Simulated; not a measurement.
**A two-dimensional sheet of SiSnCl₂ of the chair type: a line through a two-coordinate scan**

Aim: follow the energy of a two-dimensional sheet of SiSnCl₂ of the chair type (4 atoms in the cell) along one coordinate, thickness: height of Cl3 above Cl4, all heights scaled alike, with the other held at lattice constant a of the sheet (both vectors scaled alike) = 4.436 Å.

Computed with an electronic-structure code (DFT PBE+D3(BJ), scalar-relativistic, plane waves, PAW, unless a step's input says otherwise).

18 further runs of the same task are left out: 18 set aside as unsound or not needed.

## 1. The structure to begin with

The structure is trigonal, space group P3m1 (No. 156). The conventional cell has a = 4.436 Å, b = 4.436 Å, c = 34.547 Å, α = 90.00°, β = 90.00°, γ = 120.00°. Si (site symmetry 3m) has 1 Cl at 2.04 Å and 3 Sn at 2.66 Å as nearest neighbours. Sn (site symmetry 3m) is surrounded by 1 Cl at 2.29 Å and 3 Si at 2.66 Å. Cl (site symmetry 3m) is surrounded by 1 Si at 2.04 Å. Around Cl (site symmetry 3m) lie 1 Sn at 2.29 Å.

Coordinates:

```cif
data_structure
_symmetry_space_group_name_H-M 'P3m1'
_symmetry_Int_Tables_number 156
_cell_length_a 4.4360
_cell_length_b 4.4360
_cell_length_c 34.5467
_cell_angle_alpha 90.000
_cell_angle_beta 90.000
_cell_angle_gamma 120.000
_cell_volume 588.74
loop_
_atom_site_label
_atom_site_type_symbol
_atom_site_symmetry_multiplicity
_atom_site_Wyckoff_symbol
_atom_site_fract_x
_atom_site_fract_y
_atom_site_fract_z
_atom_site_occupancy
Si1 Si 1 b 0.33333 0.66667 0.47345 1
Sn1 Sn 1 c 0.66667 0.33333 0.45233 1
Cl1 Cl 1 b 0.33333 0.66667 0.53241 1
Cl2 Cl 1 c 0.66667 0.33333 0.38608 1
```

This is the geometry of the first run shown, built on a cell relaxed beforehand with the same method.

## 2. The scan

Atoms count from 1 in the order of the input.

The lattice constant and the thickness of a sheet are varied, nothing relaxed.

- lattice constant a of the sheet (both vectors scaled alike): 7 values from 4.088 to 4.610 Å
- thickness: height of Cl3 above Cl4, all heights scaled alike: 7 values from 4.786 to 5.595 Å

Nothing else is relaxed. Points are written as (first, second).

## 3. Grid point (4.436 Å, 5.055 Å)

Along c the cell is not periodic, so the sheet has no images above or below.

File input.yaml:

```yaml
crystal:
  lattice:
    - [4.436, 0.0, 0.0]
    - [-2.218, 3.8416886912, 0.0]
    - [0.0, 0.0, 34.5466666624]
  atoms:
    - { symbol: Si, position: [0.3333333333, 0.6666666667, 0.473447598] }
    - { symbol: Sn, position: [0.6666666667, 0.3333333333, 0.4523300385] }
    - { symbol: Cl, position: [0.3333333333, 0.6666666667, 0.5324062981] }
    - { symbol: Cl, position: [0.6666666667, 0.3333333333, 0.3860824849] }
  periodic: [true, true, false]
basis:
  ecutwfc: 420
kpoints:
  mp_grid: { grid: [9, 9, 1] }
hamiltonian:
  xc: pbe
  dispersion: d3bj
scf:
  occupations: { method: gaussian, width: 0.02 }
output:
  forces: true
  stress: true
  eigenvalues: true
  write_density: true
  write_potential: true
  elf: true
  volumetric_format: npy
```

Launch:

```bash
$ dft run input.yaml --threads 1 --pin off --max-ram 3072MiB --backend cpu --events-out ev --progress --plain --runs-dir out
```

The program printed:

```text
Warning: RAYON_NUM_THREADS=1 ignored (pool sized by the plan → 1); use --threads N
Engine: dft, aarch64-unknown-linux-gnu
Pseudopotentials: kind: paw
Pseudopotential: Si, paw, valence charge 4, recommended cutoff 420 eV (normal), Si.paw
Pseudopotential: Sn, paw, valence charge 14, recommended cutoff 420 eV (normal), Sn.paw
Pseudopotential: Cl, paw, valence charge 7, recommended cutoff 420 eV (normal), Cl.paw
Functional definition: PBE
  parameter kappa = 0.804
  parameter beta = 0.06672455060314922
  exchange = pbe_x(kappa = kappa, mu = beta*pi^2/3)
  correlation = pbe_c(beta = beta)
Crystal: 4 atoms, lattice volume = 588.735 Å³
Basis set: ecut = 420 eV, 11581 PW (Γ), exchange–correlation on 60×60×480 points (8 copies of the dense FFT grid, shifted against one another)
Bands: 20, of which v1, the nominal top of the filled ones, is band 16 counted from 1 (15 counted from 0)
Symmetry: 6 space group operations
Space group: P3m1 (ITA 156), of the structure as read, at distance tolerance 8.4e-5 Å
k-points: 12 of 81 (time reversal used)
Non-local potential: Si, projectors of the file, l = 0: 2, l = 1: 2, l = 2: 2
Non-local potential: Sn, projectors of the file, l = 0: 2, l = 1: 2, l = 2: 2, l = 3: 2
Non-local potential: Cl, projectors of the file, l = 0: 2, l = 1: 2, l = 2: 2
PAW form: soft (Blöchl's): semilocal exchange-correlation on the pseudo side does not see the compensation charge
PAW one-centre angular grid: Si, 110 points (default); XC on 64 Gauss nodes
PAW one-centre angular grid: Sn, 590 points (default); XC on 64 Gauss nodes
PAW one-centre angular grid: Cl, 110 points (default); XC on 64 Gauss nodes
Initial density: superposition of atomic densities (neutral atoms: chi_scale 0, normalization atom), corrected by the library's trained network
Initial wavefunctions: pseudopotential atomic-orbital guess
Functional: x = pbe(κ = 0.804, μ = 0.2195149727645171), c = pbe(β = 0.06672455060314922)
SCF iter   1: F=—  HF=-8821.788096 eV  |F-HF|=—  |Δ(HF+E_count)|=         —  Δρ=9.86e-4  dr2=2.14e-2  ethr=1.77e-3  ⟨swp⟩=15.8  Hψ=2209  notcnv=0
preconditioner: auto → Resta (q_TF=auto, 1.679 Å⁻¹)  ε∞=1.8  [insulator: Δε(μ)=0.432 eV  Ē_g=7.462 eV  σ=0.020 eV  W_gap=1.00  n_scr=48 (ndim 8)  ℏωp=6.5 eV  f_vac=0.761  D(μ)=0.00/eV (n_scr^D=0)  ε∞_Penn≈1.8  vacuum switching on, ρ_ref=4.0e-3 e/Å³]
SCF iter   2: F=—  HF=-8821.786487 eV  |F-HF|=—  |Δ(HF+E_count)|=   1.61e-3  Δρ=6.42e-4  dr2=1.00e-2  ethr=6.68e-5  ⟨swp⟩=4.8  Hψ=642  notcnv=0
SCF iter   3: F=—  HF=-8821.784882 eV  |F-HF|=—  |Δ(HF+E_count)|=   1.60e-3  Δρ=2.88e-4  dr2=4.61e-4  ethr=3.14e-5  ⟨swp⟩=3.4  Hψ=370  notcnv=0
SCF iter   4: F=—  HF=-8821.785223 eV  |F-HF|=—  |Δ(HF+E_count)|=   3.41e-4  Δρ=1.06e-4  dr2=1.26e-4  ethr=1.44e-6  ⟨swp⟩=3.2  Hψ=567  notcnv=0
SCF iter   5: F=—  HF=-8821.785231 eV  |F-HF|=—  |Δ(HF+E_count)|=   7.86e-6  Δρ=3.70e-5  dr2=1.08e-5  ethr=3.95e-7  ⟨swp⟩=2.5  Hψ=362  notcnv=0
SCF iter   6: F=—  HF=-8821.785362 eV  |F-HF|=—  |Δ(HF+E_count)|=   1.31e-4  Δρ=1.53e-5  dr2=2.51e-6  ethr=3.36e-8  ⟨swp⟩=2.7  Hψ=477  notcnv=0
SCF iter   7: F=—  HF=-8821.785361 eV  |F-HF|=—  |Δ(HF+E_count)|=   4.09e-7  Δρ=4.21e-6  dr2=1.59e-7  ethr=7.84e-9  ⟨swp⟩=2.4  Hψ=456  notcnv=0
SCF iter   8: F=-8821.785361 eV  HF=-8821.785361 eV  |F-HF|=3.93e-9  |Δ(HF+E_count)|=   7.48e-8  Δρ=1.66e-6  dr2=2.40e-8  ethr=3.13e-10  ⟨swp⟩=17.3  Hψ=2517  notcnv=0
SCF 1 converged in 8 iterations: F = -8821.785361 eV  dr2 = 2.40e-8
WARN: The output density's exchange-correlation potential varies sharply where the density is thin. Do not read a vacuum level from v_tot or v_xc, or from such a field of the output density. On a cell that repeats whose density bears no net charge and no dipole along the vacuum's axis use v_es (v_loc + v_h of the components); under efield.dipole_correction with no amplitude use v_es + v_field, which holds any external_charges[].barrier, or the levels of the report's work_function block, which leave it out; under a non-zero efield.amplitude the vacuum is tilted and has no level; on a cell that repeats and bears such a dipole with no correction it is tilted too, and efield.dipole_correction with no amplitude gives each side of its ramp a level where efield: is served; in a cell that repeats whose density bears a net charge (total_charge, or a fill off its count) it is curved and has none; of a slab under crystal.periodic whose density bears no net charge use v_es, which has a level on each side, short of where the two are joined; of another it falls or rises all the way out and has none; of a slab beside external_charges read slab_vacuum_level instead, which it has where they leave it neutral. The grid or the basis barely resolves most such structure, and the values can differ between equally converged runs; as a rule a tighter scf.convergence.dr2_threshold does not remove it. Where the density itself ripples (under the LDA too) a higher basis.ecutwfc lessens it. The files hold the spikes' plane waves up to the density's cutoff. Files: v_tot_of_output_density and the like, and their columns of v_z.tsv (output.write_potential); v_xc_of_output_density and the like, and their columns of v_comp_z.tsv (output.write_potential_components). Measured: with its Gaussian average of σ = 0.25 Å subtracted twice, the exchange-correlation potential is over 0.1 eV at 182 of the grid points where the equally averaged density (valence and model cores) is under 1e-3 e/Å³, and 0.309 eV at the most among them, at an averaged density of 9.4e-4 e/Å³. The input density's (outcome.potential() and, of a run that writes arrays, v_tot and v_xc) is over 0.1 eV, so measured, at 176 points of its own thin density, 0.299 eV at the most. See output.write_potential in the manual, Limitations
SCF converged after 8 iterations
Free energy (F): -8821.785361 eV
Harris-Foulkes:  -8821.785361 eV  (|F-HF|=3.93e-9)
Internal energy: -8821.785361 eV  (E = F + TS)
E sigma→0 (E₀):  -8821.785361 eV
Fermi energy:    -5.661231 eV
--- Per-component energies (eV) ---
  E_band       = -530.718376
  E_kinetic    = 548.805464
  E_local      = -37974.367890  (includes V_loc(G=0)·N_el)
  E_nonlocal   = 51.283226
  E_hartree    = 18791.684634
  E_xc         = -649.925325
  E_vxc        = -384.171568  (∫ρ·V_xc dr)
  E_paw        = -5970.190099  (= ΣΔE_a)
  E_vpaw       = -355.635233  (= ΣTr[D̂ρ^β])
  E_aug_tail   = 0.000188  (compensation charges beyond the density's cutoff)
  E_ewald      = 16381.509128
  E_disp       = -0.584687  (pairwise vdW)
  E_smearing   = -0.000000  (= −TS)
  E_closure    = -0.000000  (closes the sum)
  Σ components = -8821.785361   (vs F -8821.785361, Δ=0.00e0)
--- Forces (eV/Å), atoms counted from 1 ---
  atom   1  Si    -0.00000000    -0.00000000    -0.93255200
  atom   2  Sn     0.00000000     0.00000000     0.89529880
  atom   3  Cl     0.00000000     0.00000000     1.02812667
  atom   4  Cl     0.00000000     0.00000000    -0.99096605
  max |Σ_I F_I| component: 9.26e-5 eV/Å
--- 2D stress c σ (N/m, compression-positive) ---
       -0.872235      -0.000000       0.000000
        0.000000      -0.872235       0.000000
        0.000000       0.000000       0.000000
  P = ½ c Tr σ = -0.8722 N/m
--- Band table (eV; the first three rows and the last of 12) ---
  k-point 0: bands = ["-27.1695", "-27.0055", "-27.0055", "-26.9717", "-26.9717", "-21.9659", "-20.5624", "-15.2543", "-11.7754", "-9.4149", "-9.3495", "-9.3495", "-8.0910", "-8.0910", "-5.8766", "-5.8766", "-5.4465", "-3.6679", "-2.5593", "-2.5593"]
  k-point 1: bands = ["-27.1687", "-27.0062", "-27.0054", "-26.9719", "-26.9704", "-21.9579", "-20.5539", "-15.1649", "-11.8025", "-9.5418", "-9.3810", "-9.3728", "-8.2092", "-8.1179", "-6.8105", "-6.0306", "-4.5516", "-3.5283", "-2.5512", "-2.1939"]
  k-point 2: bands = ["-27.1667", "-27.0081", "-27.0053", "-26.9724", "-26.9672", "-21.9376", "-20.5324", "-14.9022", "-11.9243", "-9.8340", "-9.5306", "-9.4609", "-8.4643", "-8.1853", "-7.5985", "-6.3296", "-4.1367", "-3.3073", "-1.8556", "-1.3105"]
  k-point 11: bands = ["-27.1616", "-27.0112", "-27.0067", "-26.9690", "-26.9638", "-21.8885", "-20.4803", "-13.5606", "-13.0681", "-10.1731", "-10.1373", "-9.9394", "-8.7820", "-8.5502", "-8.1624", "-7.4801", "-2.1450", "-1.9269", "-1.3397", "-0.6718"]
```

Wall time 23 s (1 thread of Arm Neoverse V1, shared host); peak memory 0.59 GiB.

Read from this run: gap on the mesh 0.43 eV (a mesh can miss band crossings, so it may be none).

Plane-averaged electrostatic potential energy of an electron across the slab, counted from the valence-band top:

(z (Å), V (eV)): (7.49, 6.40), (7.77, 6.40), (8.06, 6.40), (8.64, 6.40), (8.92, 6.40), (9.21, 6.40), (9.50, 6.40), (9.79, 6.40), (10.08, 6.40), (10.65, 6.40), (10.94, 6.39), (11.23, 6.38), (11.52, 6.36), (11.80, 6.28), (12.38, 5.49), (12.67, 3.76), (12.95, 1.18), (13.24, -0.39), (13.53, -0.34), (13.82, 1.20), (14.39, 3.00), (14.68, 1.21), (14.97, -1.08), (15.26, -1.56), (15.55, -1.67), (16.12, -7.72), (16.41, -7.80), (16.70, -4.64), (16.99, -0.94), (17.27, 1.62), (17.85, 0.69), (18.14, -1.12), (18.42, -1.56), (18.71, -0.32), (19.00, 2.15), (19.29, 4.22), (19.86, 5.21), (20.15, 5.30), (20.44, 5.33), (20.73, 5.35), (21.02, 5.35), (21.59, 5.35), (21.88, 5.35), (22.17, 5.35), (22.46, 5.35), (22.74, 5.35), (23.03, 5.35), (23.61, 5.35), (23.89, 5.35), (24.18, 5.35)

Density in a lattice plane of the grid's cell (edges 4.44 and 34.55 Å, at 0.333 of the third edge), which holds Sn and Cl.

Values in e/Å³, 12 rows by 6 columns:
```
0.00 0.00 0.00 0.00 0.00 0.00
0.00 0.00 0.00 0.00 0.00 0.00
0.00 0.00 0.00 0.00 0.00 0.00
0.00 0.00 0.00 0.00 0.00 0.00
0.00 0.00 0.00 0.00 0.00 0.00
0.06 0.08 0.06 0.05 0.05 0.05
0.05 0.01 0.05 0.31 0.72 0.31
0.00 0.00 0.00 0.01 0.01 0.01
0.00 0.00 0.00 0.00 0.00 0.00
0.00 0.00 0.00 0.00 0.00 0.00
0.00 0.00 0.00 0.00 0.00 0.00
0.00 0.00 0.00 0.00 0.00 0.00
```
Columns run along the first of these edges and rows up along the second, over one cell in 6 and 12 even steps from the bottom left corner. Atoms in the plane (fractional): Sn at (0.67, 0.45), Cl at (0.67, 0.39).

ELF in the same plane.

Ten even steps from ' ' (0.00) to '@' (0.83):
```
            
            
            
            
            
            
            
            
**%%**      
..::....::..
**++**::  ::
==  ==@@##@@
::  ::**##**
            
            
            
            
            
            
            
```
Columns run along the first of these edges and rows up along the second, over one cell in 6 and 20 even steps from the bottom left corner. Atoms in the plane (fractional): Sn at (0.67, 0.45), Cl at (0.67, 0.39).

Both are smooth fields of the valence electrons: close to the nuclei they are not physical.

Maxima of ELF outside the ion cores: 0.94 on the Si–Sn line, 1.0 Å from Si; 0.90 beside Cl, off the lines to its neighbours, 0.8 Å from Cl; 0.84 in the shell around Cl, 0.8 Å from Cl.

(Continued in part 2 of 2.)
